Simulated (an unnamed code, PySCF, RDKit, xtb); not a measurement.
**C2H3BOS: ranking a sample of isomers**

A sample of isomers of C2H3BOS is drawn. Aim: find which of them has the lowest free energy at 298.15 K, then its properties. The sample is small against all isomers, and the most stable one of this formula need not be in it. One structure proposed beforehand is put among the starts (marked given), to see whether the search confirms or beats it.

Plan: many cheap relaxations first (GFN2-xTB), then density-functional screening, relaxation at PBE0-D3(BJ)/def2-SVP, vibrations and a final energy. The numbers are computed, not measured.

4 further runs of the same task are left out: 4 set aside as unsound or not needed.

### 1 Drawing up candidates

Isomers were drawn by moving bonds and hydrogen atoms under normal valences; this is a sample, not all of them. O–O, O–halogen and N–halogen bonds and N–N–N chains are not drawn. That gives 40 candidates.

c046 SB1C=CO1; c093 C=C1OB1S; c104 OB1C=CS1; c144 BOSC#C; c170 C=CB1OS1; c181 O[C@@H]1B=C1S; c203 C#COBS; c208 S/C=C1/BO1; c209 O=B/C=C\S; c216 O=B/C=C/S; c229 O/C=C1/BS1; c231 O/C=C/B=S; c234 C#CSBO; c244 BOC#CS; c252 S/C=C1\BO1; c264 BC#CSO; c322 C=C=BOS; c323 SOB1C=C1; c353 O/C=C\B=S; c365 B=C1O[C@@H]1S; c378 C#CBOS; c389 OB=C=CS; c410 O/C=C1\BS1; c424 Bc1cos1; c459 B#CSCO; c462 BC#COS; c482 BOC=C=S; c489 B=C1COS1; c501 BSC#CO; c549 B=C=C(O)S; c570 S=C[C@@H]1BO1; c585 B1OC=CS1; c662 BSOC#C; c666 OCC1=BS1; c690 SC1=COB1; c854 B=C1OCS1; c887 OBC#CS; c896 BC(S)=C=O; c917 OC1=CBS1; c953 OC1=CSB1.

Candidates are built by distance geometry, with a force field where one applies, in up to four conformers (letters a to d). 4 starts with atoms placed at random are added, to find patterns that the rules miss.

### 2 First filter: tight binding

All 54 starts are relaxed the same way. One of them, c410a (drawn by moving bonds, embedded by distance geometry and UFF), in full:

The input, start.xyz:

```xyz
8
c410a
C     -2.099682    -0.843104     0.665500
C     -1.456645     0.295811     0.556453
B     -1.183190     1.895299     1.008218
O     -2.992775    -1.031442     1.678457
S     -0.309259     1.290926    -0.370959
H     -3.237790    -0.257750     2.341525
H     -1.911041    -1.639677    -0.021128
H     -1.763280     2.775363     1.578948
```

Command:

```console
xtb start.xyz --gfn 2 --opt
```

Log (excerpt; [...] marks lines left out):

```text
* xtb version 6.7.1
[...]
          :  # basis functions                  29          :
[...]
          :  # electrons                        26          :
[...]
          :  Hamiltonian                  GFN2-xTB          :
[...]
          :  net charge                          0          :
          :  unpaired electrons                  0          :
[...]
   *** convergence criteria satisfied after 13 iterations ***
[...]
   *** GEOMETRY OPTIMIZATION CONVERGED AFTER 12 ITERATIONS ***
[...]
   *** convergence criteria satisfied after 3 iterations ***
[...]
         ::                     SUMMARY                     ::
         :::::::::::::::::::::::::::::::::::::::::::::::::::::
         :: total energy             -14.313693431709 Eh    ::
         :: gradient norm              0.000291300109 Eh/a0 ::
         :: HOMO-LUMO gap              2.595937926907 eV    ::
         ::.................................................::
         :: SCC energy               -14.467427519865 Eh    ::
         :: -> isotropic ES            0.042378371805 Eh    ::
         :: -> anisotropic ES          0.000064309816 Eh    ::
         :: -> anisotropic XC          0.002507287007 Eh    ::
         :: -> dispersion             -0.004489408608 Eh    ::
         :: repulsion energy           0.153734088156 Eh    ::
         :: add. restraining           0.000000000000 Eh    ::
         :: total charge              -0.000000000000 e     ::
         :::::::::::::::::::::::::::::::::::::::::::::::::::::
[...]
        13        2.0000           -0.3668361              -9.9821 (HOMO)
        14                         -0.2714372              -7.3862 (LUMO)
[...]
          | TOTAL ENERGY              -14.313693431709 Eh   |
          | GRADIENT NORM               0.000291300109 Eh/α |
          | HOMO-LUMO GAP               2.595937926907 eV   |
           -------------------------------------------------
[...]
```

### 3 What the search left

53 of the 54 relaxations converged; 1 ended on a minimum already found. 52 distinct structures remain, the lowest 22 here:

| label | start | SMILES after | spin | energy (kcal/mol) | note |
| --- | --- | --- | --- | --- | --- |
| c585a | drawn | B1OC=CS1 | singlet | 0.0 |  |
| c322a | drawn | C=CSB=O | singlet | 15.5 | bonds changed |
| c209a | drawn | O=B/C=C\S | singlet | 21.8 |  |
| c134 | random | O=B/C=C\S | singlet | 24.9 |  |
| c203b | drawn | C#COBS | singlet | 39.1 |  |
| c104a | drawn | OB1C=CS1 | singlet | 39.1 |  |
| c203a | drawn | C#COBS | singlet | 41.5 |  |
| c234b | drawn | C#CSBO | singlet | 45.0 |  |
| c231a | drawn | O/C=C/B=S | singlet | 46.0 |  |
| c234a | drawn | C#CSBO | singlet | 46.9 |  |
| c353a | drawn | O/C=C\B=S | singlet | 46.9 |  |
| c482a | drawn | BOC=C=S | singlet | 50.5 |  |
| c482b | drawn | BOC=C=S | singlet | 50.6 |  |
| c093a | drawn | C=C1OB1S | singlet | 52.1 |  |
| c887a | drawn | OBC#CS | singlet | 52.7 |  |
| c570a | drawn | S=C[C@@H]1BO1 | singlet | 55.4 |  |
| c244a | given | BOC#CS | singlet | 55.5 |  |
| c170a | drawn | C=CB1OS1 | singlet | 55.5 |  |
| c046a | drawn | [SH][B]1[CH][CH][O]1 ‡ | singlet | 55.7 |  |
| c170b | drawn | C=CB1OS1 | singlet | 55.9 |  |
| c410a | drawn | O/C=C1\BS1 | singlet | 60.5 |  |
| c896a | drawn | BC(S)=C=O | singlet | 61.1 |  |

‡ marks the bonded skeleton alone, with all bonds drawn single: no Lewis structure was assigned that passes a check against the bond lengths.

### 4 Second filter: single points

A choice of the minima (the low ones first, few conformers of a pattern, up to a cap) and the lowest that fell apart get a single point at r2SCAN-D4/def2-SVP on the tight-binding geometry, and one at HF/STO-3G for comparison. The lowest singlets are also tried as triplets at the same geometry (label ending in t). The first, c585a:

The input, input.yaml:

```yaml
crystal:
  periodic: [false, false, false]
  atoms:
    - {symbol: C, position_ang: [-2.495559, 0.857401, 0.361295]}
    - {symbol: C, position_ang: [-1.529595, 1.401850, 1.110183]}
    - {symbol: B, position_ang: [-1.676212, -1.061632, 1.222994]}
    - {symbol: O, position_ang: [-2.586956, -0.490362, 0.413667]}
    - {symbol: S, position_ang: [-0.623346, 0.191186, 1.974070]}
    - {symbol: H, position_ang: [-1.609228, -2.206787, 1.388722]}
    - {symbol: H, position_ang: [-3.202643, 1.360867, -0.275046]}
    - {symbol: H, position_ang: [-1.280806, 2.437465, 1.215307]}
basis:
  gaussian: {orbitals: def2-SVP}
hamiltonian: {xc: r2scan, dispersion: d4}
scf: {lower_state_search: "off"}
```

Command:

```console
dft run input.yaml --threads 2 --pin off --max-ram 4350MiB --events-out events.jsonl --progress --plain --runs-dir runs
```

Log (excerpt; [...] marks lines left out):

```text
Warning: RAYON_NUM_THREADS=2 ignored (pool sized by the plan → 2); use --threads N
Functional definition: r2SCAN
  name "r2SCAN"
[...]
992 factors; their error is unknown
[...]
mean field -15672.41957158 eV, -575.9507961080 hartree, gradient 9.9e-6 eV, S^2 0.000000; 0 other end points of the search recorded, 0 dependent functions left out
reference -15672.41957996 eV, -575.9507964161 hartree; 22, 22 occupied and 67, 67 virtual orbitals, 992 factors
Total energy: -15672.46409641 eV, -575.9524323654 hartree
Checks for a lower state left out: stability, starts, cluster_reference, orbital_swaps, neighbouring_geometries, increment
```

Run time: 2.4 s. Hardware: 2 threads of Intel Xeon at 2.50GHz (Skylake/Cascade Lake), shared host; peak memory 0.12 GiB.

Relative energies in kcal/mol, each column from its lowest structure that stays in one piece:

| label | SMILES | spin | GFN2-xTB | HF/STO-3G | r2SCAN-D4/def2-SVP |
| --- | --- | --- | --- | --- | --- |
| c585a | B1OC=CS1 | singlet | 0.0 | 0.0 | 0.0 |
| c322a | C=CSB=O | singlet | 15.5 | 29.0 | 11.8 |
| c209a | O=B/C=C\S | singlet | 21.8 | 39.6 | 12.4 |
| c134 | O=B/C=C\S | singlet | 24.9 | 39.9 | 13.9 |
| c209at | O=B/C=C\S | triplet | – | – | 88.5 |
| c585at | B1OC=CS1 | triplet | – | – | 96.2 |
| c322at | C=CSB=O | triplet | – | – | 100.1 |
| c231b | [B][CH][CH][OH].[S] ‡ | singlet | 184.8 | 277.8 | 199.7 |

‡ marks the bonded skeleton alone, with all bonds drawn single: no Lewis structure was assigned that passes a check against the bond lengths.

### 5 Refinement at PBE0-D3(BJ)/def2-SVP

4 candidates are relaxed at PBE0-D3(BJ)/def2-SVP (chosen among the lowest in one piece). The first, c585a:

Changes to input.yaml since step 4:

```diff
@@ -13,3 +13,4 @@
   gaussian: {orbitals: def2-SVP}
-hamiltonian: {xc: r2scan, dispersion: d4}
-scf: {lower_state_search: "off"}
+relax: {f_tol: 0.003}
+scf: {lower_state_search: off}
+hamiltonian: {xc: {name: PBE0}, dispersion: d3bj}
```

Command:

```console
dft run input.yaml --threads 2 --pin off --max-ram 4350MiB --events-out events.jsonl --progress --plain --runs-dir runs
```

Log (excerpt; [...] marks lines left out):

```text
Warning: RAYON_NUM_THREADS=2 ignored (pool sized by the plan → 2); use --threads N
[...]
Functional definition: PBE0
  name "PBE0"
[...]
977 factors; integrals over basis functions are off by at most 3.0e-4 eV
[...]
mean field -15666.51741582 eV, -575.7338958843 hartree, gradient 3.8e-6 eV, S^2 0.000000; 0 other end points of the search recorded, 0 dependent functions left out
[...]
Atom 4 at    -0.615529     0.184581     1.982514 Å, force     0.000431    -0.000071     0.000377 eV/Å
Atom 5 at    -1.607133    -2.253908     1.394548 Å, force    -0.000044     0.000079    -0.000013 eV/Å
Atom 6 at    -3.210578     1.376539    -0.281814 Å, force    -0.000015    -0.000178     0.000009 eV/Å
Atom 7 at    -1.290836     2.466462     1.204382 Å, force     0.000011    -0.000026    -0.000047 eV/Å
Dipole moment:    -0.073286     0.289573    -0.088462 e Å
Checks for a lower state left out: stability, starts, cluster_reference, orbital_swaps, neighbouring_geometries, increment
```

Run time: 26 s. Hardware: 2 threads of Intel Xeon at 2.50GHz (Skylake/Cascade Lake), shared host; peak memory 0.17 GiB.

Energy change by step (eV): 0.0000, -0.0436, -0.0488, -0.0496, -0.0497, -0.0497, -0.0497.

After the run. Bond lengths: C1–C2 1.344 Å, C1–O4 1.354 Å, B3–O4 1.372 Å, C2–S5 1.752 Å, B3–S5 1.801 Å, B3–H6 1.198 Å, C1–H7 1.090 Å, C2–H8 1.089 Å. Some angles: C1–C2–S5 111.8°, C2–C1–O4 115.9°, C1–O4–B3 113.2°, O4–B3–S5 110.5°, C2–S5–B3 88.6°, C1–C2–H8 126.4°, S5–C2–H8 121.9°, C2–C1–H7 128.0°, O4–C1–H7 116.1°, O4–B3–H6 122.5°.

### 6 Ranking at PBE0-D3(BJ)/def2-SVP

| label | spin | r2SCAN-D4/def2-SVP (kcal/mol) | PBE0-D3(BJ)/def2-SVP, relaxed (kcal/mol) | time |
| --- | --- | --- | --- | --- |
| c585a | singlet | 0.0 | 0.0 | 26 s |
| c322a | singlet | 11.8 | 14.1 | 30 s |
| c209a | singlet | 12.4 | 14.9 | 31 s |
| c134 | singlet | 13.9 | 16.6 | 23 s |

c585a: Bond lengths: C1–C2 1.344 Å, C1–O4 1.354 Å, B3–O4 1.372 Å, C2–S5 1.752 Å, B3–S5 1.801 Å, B3–H6 1.198 Å, C1–H7 1.090 Å, C2–H8 1.089 Å. Some angles: C1–C2–S5 111.8°, C2–C1–O4 115.9°, C1–O4–B3 113.2°, O4–B3–S5 110.5°, C2–S5–B3 88.6°, C1–C2–H8 126.4°, S5–C2–H8 121.9°, C2–C1–H7 128.0°, O4–C1–H7 116.1°, O4–B3–H6 122.5°.

c322a: Bond lengths: C1–C2 1.331 Å, B3–O4 1.207 Å, C2–S5 1.778 Å, B3–S5 1.769 Å, C1–H6 1.094 Å, C1–H7 1.092 Å, C2–H8 1.094 Å. Angles: C1–C2–S5 128.5°, O4–B3–S5 179.5°, C2–S5–B3 100.1°, C1–C2–H8 121.8°, S5–C2–H8 109.8°, C2–C1–H6 123.0°, C2–C1–H7 119.4°, H6–C1–H7 117.6°.

c209a: Bond lengths: C1–C2 1.351 Å, C1–B3 1.512 Å, B3–O4 1.208 Å, C2–S5 1.734 Å, C1–H6 1.094 Å, C2–H7 1.096 Å, S5–H8 1.355 Å. Angles: C1–C2–S5 129.3°, C2–C1–B3 122.4°, C1–B3–O4 176.9°, C1–C2–H7 119.9°, S5–C2–H7 110.8°, C2–C1–H6 117.8°, B3–C1–H6 119.8°, C2–S5–H8 97.5°.

c134: Bond lengths: C1–C2 1.349 Å, C1–B3 1.516 Å, B3–O4 1.207 Å, C2–S5 1.743 Å, C1–H6 1.094 Å, S5–H7 1.348 Å, C2–H8 1.095 Å. Angles: C1–C2–S5 124.8°, C2–C1–B3 125.1°, C1–B3–O4 179.1°, C1–C2–H8 119.8°, S5–C2–H8 115.4°, C2–C1–H6 117.1°, B3–C1–H6 117.8°, C2–S5–H7 96.4°.

### 7 Harmonic analysis of the finalists

The lowest few in one piece go on as finalists (c134 drops out). Harmonic vibrations at PBE0-D3(BJ)/def2-SVP test each finalist and give the zero-point energy and the thermal terms. The first, c585a:

The input, input.yaml:

```yaml
crystal:
  periodic: [false, false, false]
  atoms:
    - {symbol: C, position_ang: [-2.494495, 0.864022, 0.360599]}
    - {symbol: C, position_ang: [-1.522442, 1.406504, 1.114018]}
    - {symbol: B, position_ang: [-1.667584, -1.068946, 1.230944]}
    - {symbol: O, position_ang: [-2.595747, -0.485267, 0.405999]}
    - {symbol: S, position_ang: [-0.615529, 0.184581, 1.982514]}
    - {symbol: H, position_ang: [-1.607133, -2.253908, 1.394548]}
    - {symbol: H, position_ang: [-3.210578, 1.376539, -0.281814]}
    - {symbol: H, position_ang: [-1.290836, 2.466462, 1.204382]}
basis:
  gaussian: {orbitals: def2-SVP}
hamiltonian: {xc: pbe0, dispersion: d3bj}
scf: {lower_state_search: "off"}
phonons: {}
```

Command:

```console
dft run input.yaml --threads 2 --pin off --max-ram 4350MiB --events-out events.jsonl --progress --plain --runs-dir runs
```

Log (excerpt; [...] marks lines left out):

```text
Warning: RAYON_NUM_THREADS=2 ignored (pool sized by the plan → 2); use --threads N
[... 2 set-up lines as earlier in the session ...]
[...]
976 factors; integrals over basis functions are off by at most 3.4e-4 eV
[...]
mean field -15666.56740743 eV, -575.7357330421 hartree, gradient 5.1e-6 eV, S^2 0.000000; 0 other end points of the search recorded, 0 dependent functions left out
[...]
Atom 6 at    -3.210578     1.376539    -0.281814 Å, force     0.000001    -0.000181     0.000021 eV/Å
Atom 7 at    -1.290836     2.466462     1.204382 Å, force     0.000014    -0.000025    -0.000043 eV/Å
Dipole moment:    -0.073287     0.289572    -0.088463 e Å
Vibrations: 406.12 544.11 556.08 724.53 742.60 792.87 801.20 867.50 893.53 995.99 1080.82 1171.75 1255.04 1346.84 1641.74 2721.45 3263.92 3291.08 cm⁻¹, zero-point energy 1.431841 eV
Checks for a lower state left out: stability, starts, cluster_reference, orbital_swaps, neighbouring_geometries, increment
```

It took 2.2 min on 2 threads of Intel Xeon at 2.50GHz (Skylake/Cascade Lake), shared host; peak memory 0.17 GiB.

### 8 Zero-point energy and free-energy terms

At 298.15 K and 1 atm, ideal gas, rigid rotor and harmonic oscillator:

| label | SMILES | spin | point group | lowest mode (cm⁻¹) | zero-point (kcal/mol) | G − E (kcal/mol) |
| --- | --- | --- | --- | --- | --- | --- |
| c585a | B1OC=CS1 | singlet | Cs | 406 | 33.0 | 15.9 |
| c322a | C=CSB=O | singlet | Cs | 92 | 32.1 | 13.4 |
| c209a | O=B/C=C\S | singlet | Cs | 91 | 31.2 | 12.8 |

### 9 The final energy

Each finalist gets a single point at CCSD(T)/def2-SVP + MP2/def2-TZVPP - MP2/def2-SVP.

c585a, CCSD(T)/def2-SVP:

Changes to input.yaml since step 7:

```diff
@@ -12,5 +12,7 @@
 basis:
-  gaussian: {orbitals: def2-SVP}
-hamiltonian: {xc: pbe0, dispersion: d3bj}
-scf: {lower_state_search: "off"}
-phonons: {}
+  gaussian:
+    orbitals: def2-SVP
+total_charge: 0
+correlation:
+  method: ccsd_t
+  frozen_orbitals: {S: 5, B: 1, H: 0, C: 1, O: 1}
```

Command:

```console
dft run input.yaml --threads 2 --pin off --max-ram 4350MiB --events-out events.jsonl --progress --plain --runs-dir runs
```

Log (excerpt; [...] marks lines left out):

```text
Warning: RAYON_NUM_THREADS=2 ignored (pool sized by the plan → 2); use --threads N
Functional definition: HF
  name "HF"
[...]
880 factors; integrals over basis functions are off by at most 1.0e-3 eV
[...]
mean field -15628.86299798 eV, -574.3501215518 hartree, gradient 8.9e-7 eV, S^2 0.000000; 0 other end points of the search recorded, 0 dependent functions left out
9 core orbitals not correlated: weight in the atoms' cores, before any rotation towards them, 1.000 or more for the frozen orbitals, at most 0.000 for the correlated occupied ones
reference -15628.86299798 eV, -574.3501215518 hartree; 13, 13 occupied and 67, 67 virtual orbitals, 880 factors
second order -17.72454986 eV of doubles, -0.00000000 eV of singles
cycle   1  -18.03902244 eV  change   -3.1e-1 eV  update   1.1e-1
[...]
cycle   9  -18.68276923 eV  change   -2.8e-5 eV  update   2.7e-5
perturbative correction -0.71319387 eV, -0.0262093914 hartree
Total energy: -15648.25896108 eV, -575.0629100489 hartree
```

It took 9.6 s on 2 threads of Intel Xeon at 2.50GHz (Skylake/Cascade Lake), shared host; peak memory 0.31 GiB.

### 10 c585a at MP2/def2-TZVPP

Changes to input.yaml since step 9:

```diff
@@ -13,6 +13,5 @@
   gaussian:
-    orbitals: def2-SVP
-total_charge: 0
+    orbitals: def2-TZVPP
 correlation:
-  method: ccsd_t
+  method: mp2
   frozen_orbitals: {S: 5, B: 1, H: 0, C: 1, O: 1}
```

Command:

```console
dft run input.yaml --threads 2 --pin off --max-ram 4350MiB --events-out events.jsonl --progress --plain --runs-dir runs
```

Log (excerpt; [...] marks lines left out):

```text
Warning: RAYON_NUM_THREADS=2 ignored (pool sized by the plan → 2); use --threads N
[... 2 set-up lines as earlier in the session ...]
[...]
1266 factors; integrals over basis functions are off by at most 1.2e-3 eV
[...]
mean field -15638.18425747 eV, -574.6926715200 hartree, gradient 6.6e-6 eV, S^2 0.000000; 0 other end points of the search recorded, 0 dependent functions left out
9 core orbitals not correlated: weight in the atoms' cores, before any rotation towards them, 1.000 or more for the frozen orbitals, at most 0.000 for the correlated occupied ones
reference -15638.18425747 eV, -574.6926715200 hartree; 13, 13 occupied and 186, 186 virtual orbitals, 1266 factors
second order -22.17131546 eV of doubles, -0.00000000 eV of singles
Total energy: -15660.35557293 eV, -575.5074523349 hartree
```

Wall time 9.9 s (2 threads of Intel Xeon at 2.50GHz (Skylake/Cascade Lake), shared host); peak memory 0.45 GiB.

### 11 c322a at CCSD(T)/def2-SVP

The input, input.yaml:

```yaml
crystal:
  periodic: [false, false, false]
  atoms:
    - {symbol: C, position_ang: [-1.467865, -1.630067, 0.465740]}
    - {symbol: C, position_ang: [-1.325946, -0.820853, 1.513339]}
    - {symbol: B, position_ang: [1.246707, -0.385111, 0.746295]}
    - {symbol: O, position_ang: [2.027124, -0.706360, -0.115998]}
    - {symbol: S, position_ang: [0.112571, 0.094272, 2.016818]}
    - {symbol: H, position_ang: [-0.660347, -1.831884, -0.244864]}
    - {symbol: H, position_ang: [-2.427862, -2.122298, 0.294250]}
    - {symbol: H, position_ang: [-2.147305, -0.633137, 2.211751]}
basis:
  gaussian:
    orbitals: def2-SVP
correlation:
  method: ccsd_t
  frozen_orbitals: {S: 5, B: 1, H: 0, C: 1, O: 1}
```

Command:

```console
dft run input.yaml --threads 2 --pin off --max-ram 4350MiB --events-out events.jsonl --progress --plain --runs-dir runs
```

Log (excerpt; [...] marks lines left out):

```text
Warning: RAYON_NUM_THREADS=2 ignored (pool sized by the plan → 2); use --threads N
[... 2 set-up lines as earlier in the session ...]
[...]
878 factors; integrals over basis functions are off by at most 1.3e-3 eV
[...]
mean field -15628.48191933 eV, -574.3361171697 hartree, gradient 1.3e-6 eV, S^2 0.000000; 0 other end points of the search recorded, 0 dependent functions left out; unrestricted orbitals would lower it
9 core orbitals not correlated: weight in the atoms' cores, before any rotation towards them, 1.000 or more for the frozen orbitals, at most 0.000 for the correlated occupied ones
reference -15628.48191933 eV, -574.3361171697 hartree; 13, 13 occupied and 67, 67 virtual orbitals, 878 factors
second order -17.82588218 eV of doubles, -0.00000000 eV of singles
cycle   1  -18.04719178 eV  change   -2.2e-1 eV  update   1.3e-1
[...]
cycle   9  -18.76314412 eV  change   -1.5e-5 eV  update   3.1e-5
perturbative correction -0.71470871 eV, -0.0262650607 hartree
Total energy: -15647.95977215 eV, -575.0519150585 hartree
```

Wall time 11 s (2 threads of Intel Xeon at 2.50GHz (Skylake/Cascade Lake), shared host); peak memory 0.31 GiB.

For c322a the log finds that unrestricted Hartree-Fock orbitals lie lower, a sign to watch the closed-shell reference there.

### 12 The ranking

Energies in kcal/mol from c585a; G adds the thermal terms to the CCSD(T)/def2-SVP + MP2/def2-TZVPP - MP2/def2-SVP energy. The columns left of the relaxed level are at the tight-binding geometries.

| label | SMILES | spin | GFN2-xTB | HF/STO-3G | r2SCAN-D4/def2-SVP | PBE0-D3(BJ)/def2-SVP | HF/def2-SVP | MP2/def2-SVP | CCSD(T)/def2-SVP + MP2/def2-TZVPP - MP2/def2-SVP | G | share at equilibrium | T1 |
| --- | --- | --- | --- | --- | --- | --- | --- | --- | --- | --- | --- | --- |
| c585a | B1OC=CS1 | singlet | 0.0 | 0.0 | 0.0 | 0.0 | 0.0 | 0.0 | 0.0 | 0.0 | 100.0 % | 0.017 |
| c322a | C=CSB=O | singlet | 15.5 | 29.0 | 11.8 | 14.1 | 8.8 | 6.5 | 8.1 | 5.6 | < 0.1 % | 0.017 |
| c209a | O=B/C=C\S | singlet | 21.8 | 39.6 | 12.4 | 14.9 | 10.2 | 9.1 | 11.1 | 8.1 | < 0.1 % | 0.018 |

Lowest found: c585a, `B1OC=CS1`, a singlet of point group Cs. Bond lengths: C1–C2 1.344 Å, C1–O4 1.354 Å, B3–O4 1.372 Å, C2–S5 1.752 Å, B3–S5 1.801 Å, B3–H6 1.198 Å, C1–H7 1.090 Å, C2–H8 1.089 Å. Some angles: C1–C2–S5 111.8°, C2–C1–O4 115.9°, C1–O4–B3 113.2°, O4–B3–S5 110.5°, C2–S5–B3 88.6°, C1–C2–H8 126.4°, S5–C2–H8 121.9°, C2–C1–H7 128.0°, O4–C1–H7 116.1°, O4–B3–H6 122.5°.

```xyz
8

C    -2.4945    0.8640    0.3606
C    -1.5224    1.4065    1.1140
B    -1.6676   -1.0689    1.2309
O    -2.5957   -0.4853    0.4060
S    -0.6155    0.1846    1.9825
H    -1.6071   -2.2539    1.3945
H    -3.2106    1.3765   -0.2818
H    -1.2908    2.4665    1.2044
```

(Part 1 of 2 ends here.)
